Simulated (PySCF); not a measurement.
# RuN6H18 (+3): ligand-field states, part 2 of 2

PySCF 2.14.0. Atoms count from 0.

## (5) Ligand-field states: state-averaged CASSCF (axial bond length × 1.05)

The job: settings as JSON, then the geometry in Å.

```
{"job": {"kind": "lf", "basis": {"metal": "x2c-TZVPall", "ligand": "x2c-SVPall"}, "nevpt": true, "reuse": true}, "charge": 3, "metal": "Ru", "open_shell": "d5"}
Ru     0.000000     0.000000     0.000000
N      0.000000     0.000000     2.215500
H      0.942357     0.000000     2.605837
H     -0.471179     0.816105     2.605837
H     -0.471179    -0.816105     2.605837
N      0.000000     0.000000    -2.215500
H     -0.942357     0.000000    -2.605837
H      0.471179     0.816105    -2.605837
H      0.471179    -0.816105    -2.605837
N      2.110000     0.000000     0.000000
H      2.500337     0.942357     0.000000
H      2.500337    -0.471179     0.816105
H      2.500337    -0.471179    -0.816105
N     -2.110000     0.000000     0.000000
H     -2.500337    -0.942357     0.000000
H     -2.500337     0.471179     0.816105
H     -2.500337     0.471179    -0.816105
N      0.000000     2.110000     0.000000
H      0.000000     2.500337     0.942357
H      0.816105     2.500337    -0.471179
H     -0.816105     2.500337    -0.471179
N     -0.000000    -2.110000     0.000000
H     -0.000000    -2.500337    -0.942357
H      0.816105    -2.500337     0.471179
H     -0.816105    -2.500337     0.471179
```

Level: state-averaged CASSCF of the metal d shell, SC-NEVPT2 on the averaged canonical orbitals, state-interaction spin-orbit coupling.

Output:

```text
basis functions 237, electrons 101, active (5e, 5o)
start from the orbitals of the previous structure
stage 1: DIIS on the effective Fock matrix, level shift 0.30
cycle   1  E = -4859.4200932599  dE = -4.859e+03  max|g| = 5.895e+00
cycle   2  E = -4863.8080578616  dE = -4.388e+00  max|g| = 4.109e-01
cycle   3  E = -4863.9997869787  dE = -1.917e-01  max|g| = 1.595e-01
cycle   4  E = -4864.0193120148  dE = -1.953e-02  max|g| = 7.278e-02
cycle   5  E = -4864.0255825599  dE = -6.271e-03  max|g| = 3.547e-02
cycle   6  E = -4864.0265132262  dE = -9.307e-04  max|g| = 1.448e-02
cycle   7  E = -4864.0266805810  dE = -1.674e-04  max|g| = 6.020e-03
cycle   8  E = -4864.0267134627  dE = -3.288e-05  max|g| = 2.507e-03
cycle   9  E = -4864.0267202565  dE = -6.794e-06  max|g| = 1.342e-03
cycle  10  E = -4864.0267216201  dE = -1.364e-06  max|g| = 7.437e-04
cycle  11  E = -4864.0267219611  dE = -3.410e-07  max|g| = 3.990e-04
cycle  12  E = -4864.0267220486  dE = -8.749e-08  max|g| = 2.064e-04
cycle  13  E = -4864.0267220742  dE = -2.563e-08  max|g| = 1.055e-04
cycle  14  E = -4864.0267220804  dE = -6.126e-09  max|g| = 5.245e-05
cycle  15  E = -4864.0267220816  dE = -1.220e-09  max|g| = 2.612e-05
cycle  16  E = -4864.0267220819  dE = -3.092e-10  max|g| = 1.268e-05
cycle  17  E = -4864.0267220820  dE = -6.821e-11  max|g| = 6.112e-06
converged average energy = -4864.0267220820

 mult deg   label        CASSCF/cm-1   NEVPT2/cm-1
   2   1   2Ag                 0.0           0.0
   2   1   2Ag               157.7         231.8
   2   1   2Ag               376.9         478.1
   4   1   4Ag             13076.5       20371.0
   4   1   4Ag             15779.1       22689.1
   4   1   4Ag             15888.0       22854.9
   4   1   4Ag             21281.7       27661.3
   4   1   4Ag             21391.2       27827.3
   2   1   2Ag             23327.8       29507.4
   4   1   4Ag             24431.7       30598.7
   2   1   2Ag             25996.1       32056.1
   2   1   2Ag             26020.2       32102.1
   2   1   2Ag             25832.1       32187.9
   2   1   2Ag             26736.8       32701.8
   2   1   2Ag             29786.6       35585.9
   2   1   2Ag             29783.1       35590.3
   2   1   2Ag             30129.4       35820.8
   6   1   6Ag             22263.4       38101.9
   2   1   2Ag             32327.6       38264.7
   2   1   2Ag             34292.1       38754.4
   2   1   2Ag             34342.2       38789.6
   2   1   2Ag             37025.6       41276.0
   2   1   2Ag             37096.0       41395.7
   2   1   2Ag             39301.1       43055.7
   2   1   2Ag             38859.4       43718.1
   2   1   2Ag             40840.2       44667.4
   2   1   2Ag             45239.8       50505.5
   4   1   4Ag             42570.9       54410.1
   2   1   2Ag             48909.8       55408.1
   4   1   4Ag             42623.9       55452.1
   4   1   4Ag             44016.8       56378.5
   4   1   4Ag             47451.0       59936.5
   4   1   4Ag             47489.5       59973.5
   4   1   4Ag             47666.4       60046.6
   4   1   4Ag             48629.3       60328.5
   4   1   4Ag             48873.7       60577.0
   2   1   2Ag             52674.7       64071.4
   2   1   2Ag             53748.7       64567.3
   2   1   2Ag             53838.0       64689.6
   2   1   2Ag             55600.0       66795.9
   2   1   2Ag             57968.2       67767.0
   2   1   2Ag             58061.5       67836.7
   2   1   2Ag             57948.7       68111.7
   4   1   4Ag             59320.4       68509.3
   4   1   4Ag             58459.0       69432.5
   4   1   4Ag             58498.3       69466.9
   4   1   4Ag             58728.2       69555.7
   2   1   2Ag             59870.8       70199.8
   2   1   2Ag             59924.6       70257.2
   2   1   2Ag             61378.4       70605.5
   2   1   2Ag             60795.3       71019.7
   2   1   2Ag             61617.0       71273.0
   2   1   2Ag             61672.2       71326.6
   2   1   2Ag             64194.8       72647.2
   2   1   2Ag             65760.1       73734.1
   2   1   2Ag             67294.9       74338.6
   2   1   2Ag             64823.7       74952.9
   2   1   2Ag             65486.8       75043.8
   2   1   2Ag             65001.9       75162.1
   2   1   2Ag             70363.2       79765.1

spin-orbit levels / cm-1
      0.00  x2  2Ag 0.42 2Ag 0.32 2Ag 0.25
   1725.80  x2  2Ag 0.52 2Ag 0.43 2Ag 0.04
   1992.08  x2  2Ag 0.70 2Ag 0.25 2Ag 0.05
  21245.72  x2  4Ag 0.93 4Ag 0.03
  21426.24  x2  4Ag 0.97
  23555.55  x2  4Ag 0.65 4Ag 0.32
  23785.94  x2  4Ag 0.82 4Ag 0.14 4Ag 0.04
  23976.36  x2  4Ag 0.80 4Ag 0.17
  24080.22  x2  4Ag 0.67 4Ag 0.30
  28413.87  x2  4Ag 0.59 4Ag 0.38
  28625.66  x2  4Ag 0.75 4Ag 0.22
  28912.21  x2  4Ag 0.75 4Ag 0.22
  29182.15  x2  4Ag 0.59 4Ag 0.39
  30468.34  x2  2Ag 0.94
  31671.52  x2  4Ag 0.92 2Ag 0.04
  31682.40  x2  4Ag 0.97
  32779.57  x2  2Ag 0.39 2Ag 0.33 2Ag 0.14
  33334.71  x2  2Ag 0.49 2Ag 0.46 2Ag 0.03
  33490.20  x2  2Ag 0.80 2Ag 0.07 2Ag 0.05
  34002.42  x2  2Ag 0.84 2Ag 0.07 2Ag 0.07
  36539.40  x2  2Ag 0.50 2Ag 0.47
  36797.13  x2  2Ag 0.43 2Ag 0.41 2Ag 0.14
  37032.85  x2  2Ag 0.85 2Ag 0.07 2Ag 0.07
  39328.29  x2  6Ag 0.81 2Ag 0.19
  39338.52  x2  6Ag 0.99
  39346.62  x2  6Ag 0.98
  39444.11  x2  2Ag 0.77 6Ag 0.20
  39769.59  x2  2Ag 0.53 2Ag 0.43
  40052.77  x2  2Ag 0.54 2Ag 0.43
  42223.16  x2  2Ag 0.77 2Ag 0.13 2Ag 0.08
```

Run time: 24 s. Hardware: 1 thread of Intel Xeon 6975P-C, shared host; peak memory 0.66 GiB.

Warnings kept with the result: strongly covalent, metal-shell active space is small for this complex; spin Hamiltonian not valid, low-lying orbital states.

Key values:

```csv
quantity,value
spin-orbit constant ζ,1027 cm⁻¹
```

Powder susceptibility:

```csv
T (K),χT (cm³ K/mol),μ(eff)
2,0.443,1.88
20,0.454,1.91
100,0.504,2.01
300,0.629,2.24
```

## (6) Ligand-field states: state-averaged CASSCF (axial bond length × 1.1)

Settings changed since step 5:

```diff
@@ -2,10 +2,10 @@
 Ru     0.000000     0.000000     0.000000
-N      0.000000     0.000000     2.215500
-H      0.942357     0.000000     2.605837
-H     -0.471179     0.816105     2.605837
-H     -0.471179    -0.816105     2.605837
-N      0.000000     0.000000    -2.215500
-H     -0.942357     0.000000    -2.605837
-H      0.471179     0.816105    -2.605837
-H      0.471179    -0.816105    -2.605837
+N      0.000000     0.000000     2.321000
+H      0.942357     0.000000     2.711337
+H     -0.471179     0.816105     2.711337
+H     -0.471179    -0.816105     2.711337
+N      0.000000     0.000000    -2.321000
+H     -0.942357     0.000000    -2.711337
+H      0.471179     0.816105    -2.711337
+H      0.471179    -0.816105    -2.711337
 N      2.110000     0.000000     0.000000
```

Method: state-averaged CASSCF of the metal d shell, SC-NEVPT2 on the averaged canonical orbitals, state-interaction spin-orbit coupling.

Output:

```text
basis functions 237, electrons 101, active (5e, 5o)
start from the orbitals of the previous structure
stage 1: DIIS on the effective Fock matrix, level shift 0.30
cycle   1  E = -4863.2071863319  dE = -4.863e+03  max|g| = 1.955e+00
cycle   2  E = -4864.0008478916  dE = -7.937e-01  max|g| = 1.924e-01
cycle   3  E = -4864.0370435336  dE = -3.620e-02  max|g| = 8.494e-02
cycle   4  E = -4864.0409852717  dE = -3.942e-03  max|g| = 3.785e-02
cycle   5  E = -4864.0417757582  dE = -7.905e-04  max|g| = 1.829e-02
cycle   6  E = -4864.0419236309  dE = -1.479e-04  max|g| = 7.418e-03
cycle   7  E = -4864.0419558255  dE = -3.219e-05  max|g| = 3.166e-03
cycle   8  E = -4864.0419627020  dE = -6.876e-06  max|g| = 1.372e-03
cycle   9  E = -4864.0419642038  dE = -1.502e-06  max|g| = 7.599e-04
cycle  10  E = -4864.0419645209  dE = -3.171e-07  max|g| = 4.210e-04
cycle  11  E = -4864.0419646093  dE = -8.839e-08  max|g| = 2.255e-04
cycle  12  E = -4864.0419646340  dE = -2.470e-08  max|g| = 1.141e-04
cycle  13  E = -4864.0419646400  dE = -5.999e-09  max|g| = 5.812e-05
cycle  14  E = -4864.0419646413  dE = -1.303e-09  max|g| = 2.917e-05
cycle  15  E = -4864.0419646416  dE = -3.138e-10  max|g| = 1.423e-05
cycle  16  E = -4864.0419646416  dE = -7.458e-11  max|g| = 6.914e-06
converged average energy = -4864.0419646416

 mult deg   label        CASSCF/cm-1   NEVPT2/cm-1
   2   1   2Ag                 0.0           0.0
   2   1   2Ag               309.4         470.8
   2   1   2Ag               524.5         714.1
   4   1   4Ag              8738.8       15928.6
   4   1   4Ag             11998.1       18478.0
   4   1   4Ag             12191.7       18720.8
   2   1   2Ag             19422.8       25493.6
   4   1   4Ag             20881.5       27691.6
   4   1   4Ag             21072.1       27929.9
   2   1   2Ag             22147.7       28313.5
   2   1   2Ag             22625.7       28489.4
   2   1   2Ag             23132.5       28774.3
   2   1   2Ag             23248.1       28944.1
   4   1   4Ag             24959.7       31354.3
   2   1   2Ag             26811.8       31925.1
   2   1   2Ag             26617.1       32058.3
   2   1   2Ag             26946.0       32131.5
   6   1   6Ag             18109.3       33842.2
   2   1   2Ag             32499.0       37630.9
   2   1   2Ag             32613.1       37810.8
   2   1   2Ag             32224.5       38306.4
   2   1   2Ag             36424.4       41165.8
   2   1   2Ag             36554.0       41346.7
   2   1   2Ag             38405.4       42611.3
   2   1   2Ag             39716.2       43745.1
   2   1   2Ag             39230.0       44405.7
   4   1   4Ag             35270.1       46329.2
   2   1   2Ag             42475.0       48201.3
   4   1   4Ag             38542.6       51251.0
   4   1   4Ag             40023.3       52289.3
   2   1   2Ag             47435.0       55553.7
   4   1   4Ag             43405.9       55802.9
   4   1   4Ag             43453.3       55852.2
   4   1   4Ag             43826.4       56002.2
   4   1   4Ag             44195.8       56121.0
   4   1   4Ag             44639.3       56347.1
   2   1   2Ag             46152.2       56484.3
   2   1   2Ag             46274.6       56642.0
   2   1   2Ag             48396.3       59246.2
   2   1   2Ag             50404.7       59773.0
   2   1   2Ag             51832.6       60705.3
   2   1   2Ag             51045.8       61954.8
   2   1   2Ag             53059.5       62827.3
   4   1   4Ag             54391.3       65420.5
   4   1   4Ag             54420.2       65449.9
   2   1   2Ag             56315.2       65542.0
   4   1   4Ag             54889.7       65604.3
   2   1   2Ag             55904.7       66190.6
   2   1   2Ag             55943.5       66238.2
   2   1   2Ag             56615.1       66727.1
   2   1   2Ag             57197.8       66735.6
   2   1   2Ag             57253.1       66786.4
   2   1   2Ag             59197.8       67449.4
   4   1   4Ag             59254.9       68768.9
   2   1   2Ag             62996.2       69518.9
   2   1   2Ag             62599.5       69730.8
   2   1   2Ag             63605.3       73063.5
   2   1   2Ag             63317.5       73265.6
   2   1   2Ag             63477.4       73455.8
   2   1   2Ag             67080.0       74122.0

spin-orbit levels / cm-1
      0.00  x2  2Ag 0.49 2Ag 0.28 2Ag 0.22
   1746.90  x2  2Ag 0.48 2Ag 0.42 2Ag 0.09
   2111.35  x2  2Ag 0.68 2Ag 0.30
  16709.47  x2  4Ag 0.93 4Ag 0.03
  16905.90  x2  4Ag 0.97
  19161.80  x2  4Ag 0.63 4Ag 0.35
  19473.82  x2  4Ag 0.79 4Ag 0.16 4Ag 0.04
  19816.63  x2  4Ag 0.80 4Ag 0.17
  20029.23  x2  4Ag 0.63 4Ag 0.35
  26355.92  x2  2Ag 0.96
  28082.35  x2  4Ag 0.56 4Ag 0.37
  28402.57  x2  4Ag 0.69 4Ag 0.21 2Ag 0.05
  28827.15  x2  4Ag 0.67 4Ag 0.22 2Ag 0.07
  29048.43  x2  2Ag 0.43 2Ag 0.27 2Ag 0.15
  29285.41  x2  4Ag 0.58 4Ag 0.41
  29477.52  x2  2Ag 0.47 2Ag 0.43 2Ag 0.03
  30030.94  x2  2Ag 0.61 2Ag 0.22 4Ag 0.05
  30237.70  x2  2Ag 0.55 2Ag 0.22 2Ag 0.11
  32293.50  x2  4Ag 0.90 2Ag 0.05 2Ag 0.03
  32409.00  x2  4Ag 0.93
  32877.51  x2  2Ag 0.69 2Ag 0.19 4Ag 0.08
  33146.91  x2  2Ag 0.95
  33235.96  x2  2Ag 0.74 2Ag 0.20
  35019.35  x2  6Ag 0.98
  35036.62  x2  6Ag 0.98
  35070.00  x2  6Ag 0.97
  38419.02  x2  2Ag 0.60 2Ag 0.32 2Ag 0.06
  38990.95  x2  2Ag 0.60 2Ag 0.36
  39406.17  x2  2Ag 0.91 2Ag 0.06
  42041.29  x2  2Ag 0.95
```

It took 24 s on 1 thread of Intel Xeon 6975P-C, shared host; peak memory 0.66 GiB.

Warnings kept with the result: strongly covalent, metal-shell active space is small for this complex; spin Hamiltonian not valid, low-lying orbital states.

In short:

```csv
quantity,value
spin-orbit constant ζ,1028 cm⁻¹
```

Powder susceptibility:

```csv
T (K),χT (cm³ K/mol),μ(eff)
2,0.471,1.94
20,0.482,1.96
100,0.529,2.06
300,0.648,2.28
```

## (7) Ligand-field states: state-averaged CASSCF (axial bond length × 1.2)

Settings changed since step 6:

```diff
@@ -2,10 +2,10 @@
 Ru     0.000000     0.000000     0.000000
-N      0.000000     0.000000     2.321000
-H      0.942357     0.000000     2.711337
-H     -0.471179     0.816105     2.711337
-H     -0.471179    -0.816105     2.711337
-N      0.000000     0.000000    -2.321000
-H     -0.942357     0.000000    -2.711337
-H      0.471179     0.816105    -2.711337
-H      0.471179    -0.816105    -2.711337
+N      0.000000     0.000000     2.532000
+H      0.942357     0.000000     2.922337
+H     -0.471179     0.816105     2.922337
+H     -0.471179    -0.816105     2.922337
+N      0.000000     0.000000    -2.532000
+H     -0.942357     0.000000    -2.922337
+H      0.471179     0.816105    -2.922337
+H      0.471179    -0.816105    -2.922337
 N      2.110000     0.000000     0.000000
```

Level: state-averaged CASSCF of the metal d shell, SC-NEVPT2 on the averaged canonical orbitals, state-interaction spin-orbit coupling.

Output:

```text
basis functions 237, electrons 101, active (5e, 5o)
start from the orbitals of the previous structure
stage 1: DIIS on the effective Fock matrix, level shift 0.30
cycle   1  E = -4862.5485377119  dE = -4.863e+03  max|g| = 1.960e+00
cycle   2  E = -4863.9579589056  dE = -1.409e+00  max|g| = 2.955e-01
cycle   3  E = -4864.0377380021  dE = -7.978e-02  max|g| = 1.476e-01
cycle   4  E = -4864.0483028940  dE = -1.056e-02  max|g| = 7.127e-02
cycle   5  E = -4864.0506312138  dE = -2.328e-03  max|g| = 3.519e-02
cycle   6  E = -4864.0511513741  dE = -5.202e-04  max|g| = 1.457e-02
cycle   7  E = -4864.0512689200  dE = -1.175e-04  max|g| = 6.547e-03
cycle   8  E = -4864.0512953996  dE = -2.648e-05  max|g| = 2.912e-03
cycle   9  E = -4864.0513012025  dE = -5.803e-06  max|g| = 1.636e-03
cycle  10  E = -4864.0513025967  dE = -1.394e-06  max|g| = 8.976e-04
cycle  11  E = -4864.0513030045  dE = -4.078e-07  max|g| = 4.809e-04
cycle  12  E = -4864.0513031109  dE = -1.065e-07  max|g| = 2.520e-04
cycle  13  E = -4864.0513031384  dE = -2.747e-08  max|g| = 1.314e-04
cycle  14  E = -4864.0513031455  dE = -7.130e-09  max|g| = 6.831e-05
cycle  15  E = -4864.0513031474  dE = -1.884e-09  max|g| = 3.410e-05
cycle  16  E = -4864.0513031479  dE = -4.729e-10  max|g| = 1.680e-05
cycle  17  E = -4864.0513031480  dE = -1.091e-10  max|g| = 8.209e-06
converged average energy = -4864.0513031480

 mult deg   label        CASSCF/cm-1   NEVPT2/cm-1
   2   1   2Ag                 0.0           0.0
   2   1   2Ag               586.7         933.7
   2   1   2Ag               812.8        1184.0
   4   1   4Ag              2285.6        9064.8
   4   1   4Ag              5580.9       11487.2
   4   1   4Ag              5805.7       11757.9
   2   1   2Ag             13621.9       19333.8
   2   1   2Ag             16432.3       21928.4
   2   1   2Ag             16304.5       22010.5
   2   1   2Ag             17896.1       22771.2
   2   1   2Ag             18061.7       22998.7
   2   1   2Ag             20527.6       24891.5
   2   1   2Ag             20722.6       25144.1
   2   1   2Ag             20698.4       25632.4
   6   1   6Ag             12069.1       27450.7
   4   1   4Ag             21296.1       28526.8
   4   1   4Ag             21516.2       28788.7
   4   1   4Ag             22764.2       32781.7
   4   1   4Ag             25969.6       32950.2
   2   1   2Ag             31832.9       36322.3
   2   1   2Ag             32156.1       38054.8
   2   1   2Ag             32346.9       38306.3
   2   1   2Ag             32524.3       38878.1
   2   1   2Ag             36282.8       41794.6
   2   1   2Ag             36459.7       42013.6
   2   1   2Ag             33962.1       43365.6
   2   1   2Ag             34096.5       43540.8
   4   1   4Ag             32472.1       44788.6
   2   1   2Ag             40384.8       45739.3
   2   1   2Ag             37602.8       46016.4
   4   1   4Ag             34339.5       46321.6
   2   1   2Ag             40745.5       46473.4
   2   1   2Ag             39153.1       47710.7
   2   1   2Ag             39255.4       47750.2
   2   1   2Ag             42090.1       49523.2
   4   1   4Ag             37483.5       49550.5
   4   1   4Ag             37548.2       49623.0
   4   1   4Ag             38387.6       49887.5
   4   1   4Ag             38483.2       50004.5
   4   1   4Ag             38225.6       50046.1
   2   1   2Ag             43513.6       52635.0
   2   1   2Ag             44673.0       54078.2
   2   1   2Ag             46041.6       55254.1
   2   1   2Ag             50074.1       58915.8
   2   1   2Ag             50047.9       58919.0
   4   1   4Ag             48290.9       59467.6
   4   1   4Ag             48275.9       59472.3
   2   1   2Ag             50482.3       59636.9
   4   1   4Ag             49314.6       59676.8
   2   1   2Ag             50485.1       59991.5
   2   1   2Ag             50527.2       60300.1
   2   1   2Ag             50554.9       60347.5
   2   1   2Ag             53118.8       60999.5
   2   1   2Ag             56807.6       62802.1
   2   1   2Ag             57042.2       64046.7
   2   1   2Ag             57219.2       64230.9
   2   1   2Ag             58149.4       64614.8
   2   1   2Ag             59477.4       67385.6
   2   1   2Ag             59359.5       67818.7
   2   1   2Ag             59615.2       68463.8

spin-orbit levels / cm-1
      0.00  x2  2Ag 0.61 2Ag 0.20 2Ag 0.16
   1861.29  x2  2Ag 0.45 2Ag 0.36 2Ag 0.17
   2391.63  x2  2Ag 0.65 2Ag 0.33
   9731.55  x2  4Ag 0.91 4Ag 0.04 4Ag 0.03
   9979.24  x2  4Ag 0.95
  12028.51  x2  4Ag 0.62 4Ag 0.35
  12368.39  x2  4Ag 0.78 4Ag 0.17 4Ag 0.05
  12757.41  x2  4Ag 0.79 4Ag 0.18
  13038.12  x2  4Ag 0.62 4Ag 0.36
  20074.56  x2  2Ag 0.96
  22564.20  x2  2Ag 0.59 2Ag 0.20 2Ag 0.12
  22901.23  x2  2Ag 0.70 2Ag 0.28
  23726.62  x2  2Ag 0.76 2Ag 0.11 2Ag 0.04
  23942.72  x2  2Ag 0.75 2Ag 0.08 2Ag 0.06
  25587.64  x2  2Ag 0.64 2Ag 0.30
  26266.14  x2  2Ag 0.66 2Ag 0.31
  26599.84  x2  2Ag 0.98
  27536.47  x2  6Ag 0.62 4Ag 0.20 4Ag 0.16
  27917.43  x2  6Ag 0.74 4Ag 0.16 4Ag 0.10
  28148.90  x2  6Ag 0.85 4Ag 0.08 4Ag 0.06
  29716.66  x2  4Ag 0.72 6Ag 0.25
  29843.98  x2  4Ag 0.55 6Ag 0.30 4Ag 0.14
  29951.82  x2  4Ag 0.80 6Ag 0.11 4Ag 0.07
  30209.78  x2  4Ag 0.67 4Ag 0.21 6Ag 0.11
  33769.22  x2  4Ag 0.54 4Ag 0.43
  33774.54  x2  4Ag 0.75 4Ag 0.23
  33819.69  x2  4Ag 0.75 4Ag 0.23
  33851.96  x2  4Ag 0.95
  37288.18  x2  2Ag 0.97
  38434.86  x2  2Ag 0.55 2Ag 0.35 2Ag 0.07
```

It took 24 s on 1 thread of Intel Xeon 6975P-C, shared host; peak memory 0.66 GiB.

Warnings kept with the result: strongly covalent, metal-shell active space is small for this complex.

Key values:

```csv
quantity,value
spin-orbit constant ζ,1029 cm⁻¹
```

Powder susceptibility:

```csv
T (K),χT (cm³ K/mol),μ(eff)
2,0.543,2.08
20,0.552,2.10
100,0.594,2.18
300,0.698,2.36
```

## (8) The runs side by side

From the NEVPT2 states (cm⁻¹; the spread is that of the fitted one-electron ligand-field levels):

```csv
step,setting,ground state,next state,orbital spread,Racah B,ζ,"μ(eff), 300 K"
2,as given,2Eg,2Ag at 300,37663,709,1025,2.22
3,axial bond length × 0.9,2Ag,2Ag at 110,50388,700,1012,2.22
4,axial bond length × 0.95,2Ag,2Ag at 101,43752,705,1021,2.21
5,axial bond length × 1.05,2Ag,2Ag at 232,37764,728,1027,2.24
6,axial bond length × 1.1,2Ag,2Ag at 471,37912,740,1028,2.28
7,axial bond length × 1.2,2Ag,2Ag at 934,38784,747,1029,2.36
```

## (9) Results

The summary covers parts 1 to 2.

| quantity | value |
| --- | --- |
| spin-orbit constant ζ (step 2, state-averaged CASSCF) | 1025 cm⁻¹ |
| ground multiplicity, μ(eff) at 300 K (step 2, 6 donors at 2.11 Å) | 2, 2.22 μB |
| ground multiplicity, μ(eff) at 300 K (step 3, 6 donors at 1.90 to 2.11 Å) | 2, 2.22 μB |
| ground multiplicity, μ(eff) at 300 K (step 4, 6 donors at 2.00 to 2.11 Å) | 2, 2.21 μB |
| ground multiplicity, μ(eff) at 300 K (step 5, 6 donors at 2.11 to 2.22 Å) | 2, 2.24 μB |
| ground multiplicity, μ(eff) at 300 K (step 6, 6 donors at 2.11 to 2.32 Å) | 2, 2.28 μB |
| ground multiplicity, μ(eff) at 300 K (step 7, 6 donors at 2.11 to 2.53 Å) | 2, 2.36 μB |

**Reading.** In step 2, χT goes from 0.43 at 2 K to 0.62 cm³ K/mol at 300 K, as higher levels fill or mix in. The spread of the ligand-field levels runs from 37663 cm⁻¹ (as given) to 50388 cm⁻¹ (axial bond length × 0.9); μ(eff) at 300 K: 2.21 to 2.36 μB. The bonding is strongly covalent, and an active space of the metal's shell alone is small for it, so these values are rough.
